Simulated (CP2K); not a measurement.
**[SiCl3]+ (SMILES Cl[Si+](Cl)Cl): PM3**

What is the energy change on altering one bond length of [SiCl3]+ at PM3? 

Program for the calculation: CP2K 2026.2.

4 further runs of the same task are left out: 1 that didn't finish, 3 set aside as unsound or not needed. Runs told in other sessions of the task aren't counted.

**1. The molecule**

[SiCl3]+: 4 atoms, total charge +1, spin state singlet. As SMILES, `Cl[Si+](Cl)Cl`. The shape is that of a PBE0-D4/def2-TZVP optimisation.

Bond lengths: Cl1–Si2 1.947 Å, Si2–Cl3 1.947 Å, Si2–Cl4 1.947 Å. Angles: Cl1–Si2–Cl3 120.0°, Cl1–Si2–Cl4 120.0°, Cl3–Si2–Cl4 120.0°.

**2. A single-point energy at PM3**

The input, molecule.pdb:

```
HETATM    1 Cl   MOL A   1      -1.556  -0.622   0.991  1.00  0.00          CL
HETATM    2 Si   MOL A   1       0.000   0.000   0.000  1.00  0.00          SI
HETATM    3 Cl   MOL A   1       1.772  -0.670   0.450  1.00  0.00          CL
HETATM    4 Cl   MOL A   1      -0.216   1.292  -1.440  1.00  0.00          CL
END
```

The input, molecule.inp:

```
&GLOBAL
   PROJECT_NAME molecule
   RUN_TYPE ENERGY
   PRINT_LEVEL MEDIUM
&END GLOBAL
&FORCE_EVAL
   METHOD QUICKSTEP
   &DFT
      CHARGE 1
      &QS
         METHOD PM3
         EPS_DEFAULT 1.0E-10
         &SE
            &COULOMB
               CUTOFF [angstrom] 50
               RC_RANGE [angstrom] 0
            &END COULOMB
            &EXCHANGE
               CUTOFF [angstrom] 50
               RC_RANGE [angstrom] 0
            &END EXCHANGE
         &END SE
      &END QS
      &POISSON
         PERIODIC NONE
         POISSON_SOLVER ANALYTIC
      &END POISSON
      &SCF
         SCF_GUESS ATOMIC
         EPS_SCF 1.0E-07
         MAX_SCF 100
         &DIAGONALIZATION
            ALGORITHM STANDARD
         &END DIAGONALIZATION
         &MIXING
            METHOD DIRECT_P_MIXING
            ALPHA 0.4
         &END MIXING
      &END SCF
      # extra output
      &PRINT
         &MOMENTS
            PERIODIC F
            REFERENCE COM
            MAX_MOMENT 1
         &END MOMENTS
         &MO ON
            ENERGIES T
            OCCUPATION_NUMBERS T
            NDIGITS 6
            &EACH
               QS_SCF 0
            &END EACH
            ADD_LAST NUMERIC
         &END MO
         &HIRSHFELD OFF
         &END HIRSHFELD
      &END PRINT
   &END DFT
   # structure
   &SUBSYS
      # box in angstrom
      &CELL
         ABC 11.3 10 10.4
         PERIODIC NONE
      &END CELL
      &TOPOLOGY
         COORD_FILE_NAME molecule.pdb
         COORD_FILE_FORMAT PDB
         CONN_FILE_FORMAT OFF
         &CENTER_COORDINATES
         &END CENTER_COORDINATES
      &END TOPOLOGY
   &END SUBSYS
&END FORCE_EVAL
```

On the command line:

```bash
OMP_NUM_THREADS=1 cp2k.psmp molecule.inp > molecule.out
```

The program printed:

```text
CP2K| version string:                                       CP2K version 2026.2
[...]
 GLOBAL| Method name                                                        CP2K
[...]
 GLOBAL| Run type                                                         ENERGY
[...]
                             - Atoms:                                          4
[...]
                             - Spherical basis functions:                     16
[...]
 Number of electrons:                                                         24
[...]
     1 P_Mix/Diag. 0.40E+00    0.0     0.59506783       -34.2271963027 -3.42E+01
[...]
    16 DIIS/Diag.  0.24E-07    0.0     0.00000002       -37.4204430848 -5.68E-14
  *** SCF run converged in    16 steps ***
  Core-core repulsion energy [eV]:                           1066.20266831490358
  Core Hamiltonian energy [eV]:                             -1518.90384399263939
  Two-electron integral energy [eV]:                        -1131.12173037053458
  Electronic energy [eV]:                                   -2084.46470917790657
  Total energy [eV]:                                        -1018.26204086300322
  Atomic reference energy [eV]:                              1021.84466873300369
  Heat of formation [kcal/mol]:                                82.61736790580005
[...]
 SE_DIPOLE| Moment [Debye]          0.00014001      -0.00054096       0.00284176
 SE_DIPOLE| Derivative [a.u.]       0.00000000       0.00000000       0.00000000
 ENERGY| Total FORCE_EVAL ( QS ) energy [hartree]            -37.420443084803409
[...]
```

It took 0.22 s on 1 thread of Arm Neoverse V2, shared host.

**3. The distorted shape at the same level**

The input, molecule.pdb:

```
HETATM    1 Cl   MOL A   1      -1.524  -0.816   1.207  1.00  0.00          CL
HETATM    2 Si   MOL A   1       0.032  -0.194   0.216  1.00  0.00          SI
HETATM    3 Cl   MOL A   1       1.804  -0.863   0.666  1.00  0.00          CL
HETATM    4 Cl   MOL A   1      -0.216   1.292  -1.440  1.00  0.00          CL
END
```

The input, run.inp:

```
&GLOBAL
    PROJECT run
    RUN_TYPE ENERGY
    PRINT_LEVEL MEDIUM
&END

&FORCE_EVAL
    METHOD QS
    &DFT
        CHARGE 1
        MULTIPLICITY 1
        &QS
            METHOD PM3
            EPS_DEFAULT 1.0E-10
            &SE
                &COULOMB
                    CUTOFF [angstrom] 50
                    RC_RANGE [angstrom] 0
                &END
                &EXCHANGE
                    CUTOFF [angstrom] 50
                    RC_RANGE [angstrom] 0
                &END
            &END
        &END
        &POISSON
            PERIODIC NONE
            POISSON_SOLVER ANALYTIC
        &END
        &SCF
            SCF_GUESS ATOMIC
            EPS_SCF 1.0E-07
            MAX_SCF 100
            &DIAGONALIZATION
                ALGORITHM STANDARD
            &END
            &MIXING
                METHOD DIRECT_P_MIXING
                ALPHA 0.4
            &END
        &END
        &PRINT
            &MOMENTS
                PERIODIC F
                REFERENCE COM
                MAX_MOMENT 1
            &END
            &MO ON
                ENERGIES T
                OCCUPATION_NUMBERS T
                NDIGITS 6
                &EACH
                    QS_SCF 0
                &END
                ADD_LAST NUMERIC
            &END
            &HIRSHFELD OFF
            &END
        &END
    &END
    &SUBSYS
        &CELL
            ABC [angstrom] 11.3 10.2 10.6
            PERIODIC NONE
        &END
        &TOPOLOGY
            COORD_FILE_NAME molecule.pdb
            COORD_FILE_FORMAT PDB
            CONN_FILE_FORMAT OFF
            &CENTER_COORDINATES
            &END
        &END
    &END
&END
```

On the command line:

```bash
OMP_NUM_THREADS=1 cp2k.psmp -i run.inp > run.out 2>&1
```

The program printed:

```text
CP2K| version string:                                       CP2K version 2026.2
[...]
 GLOBAL| Method name                                                        CP2K
[...]
 GLOBAL| Run type                                                         ENERGY
[...]
                             - Atoms:                                          4
[...]
                             - Spherical basis functions:                     16
[...]
 Number of electrons:                                                         24
[...]
     1 P_Mix/Diag. 0.40E+00    0.0     0.61700479       -34.3008541805 -3.43E+01
[...]
    21 DIIS/Diag.  0.87E-07    0.0     0.00000009       -37.4058036394 -5.68E-14
  *** SCF run converged in    21 steps ***
  Core-core repulsion energy [eV]:                           1026.27391472950399
  Core Hamiltonian energy [eV]:                             -1515.04342662136196
  Two-electron integral energy [eV]:                        -1058.18833880426087
  Electronic energy [eV]:                                   -2044.13759602349228
  Total energy [eV]:                                        -1017.86368129398841
  Atomic reference energy [eV]:                              1021.84466873300369
  Heat of formation [kcal/mol]:                                91.80375852919623
[...]
 SE_DIPOLE| Moment [Debye]         -0.11272301       0.68280583      -0.75608488
 SE_DIPOLE| Derivative [a.u.]       0.00000000       0.00000000       0.00000000
 ENERGY| Total FORCE_EVAL ( QS ) energy [hartree]            -37.405803639374440
[...]
```

Wall time 0.22 s (1 thread of Arm Neoverse V2, shared host).

**4. What came out**

Level: PM3.

```
                                                           quantity          value
                                          first shape: total energy   -37.42044 Eh
                                           first shape: HOMO energy      -16.20 eV
                                     first shape: heat of formation  82.6 kcal/mol
                                      distorted shape: total energy   -37.40580 Eh
                                       distorted shape: HOMO energy      -15.68 eV
                                 distorted shape: heat of formation  91.8 kcal/mol
energy change with the Si2–Cl4 bond stretched from 1.947 to 2.239 Å       0.398 eV
```

**Reading.** With the Si2–Cl4 bond stretched from 1.947 to 2.239 Å the energy rises by 0.40 eV (38.4 kJ/mol). The first shape isn't relaxed at this level, so the change isn't measured from a minimum.
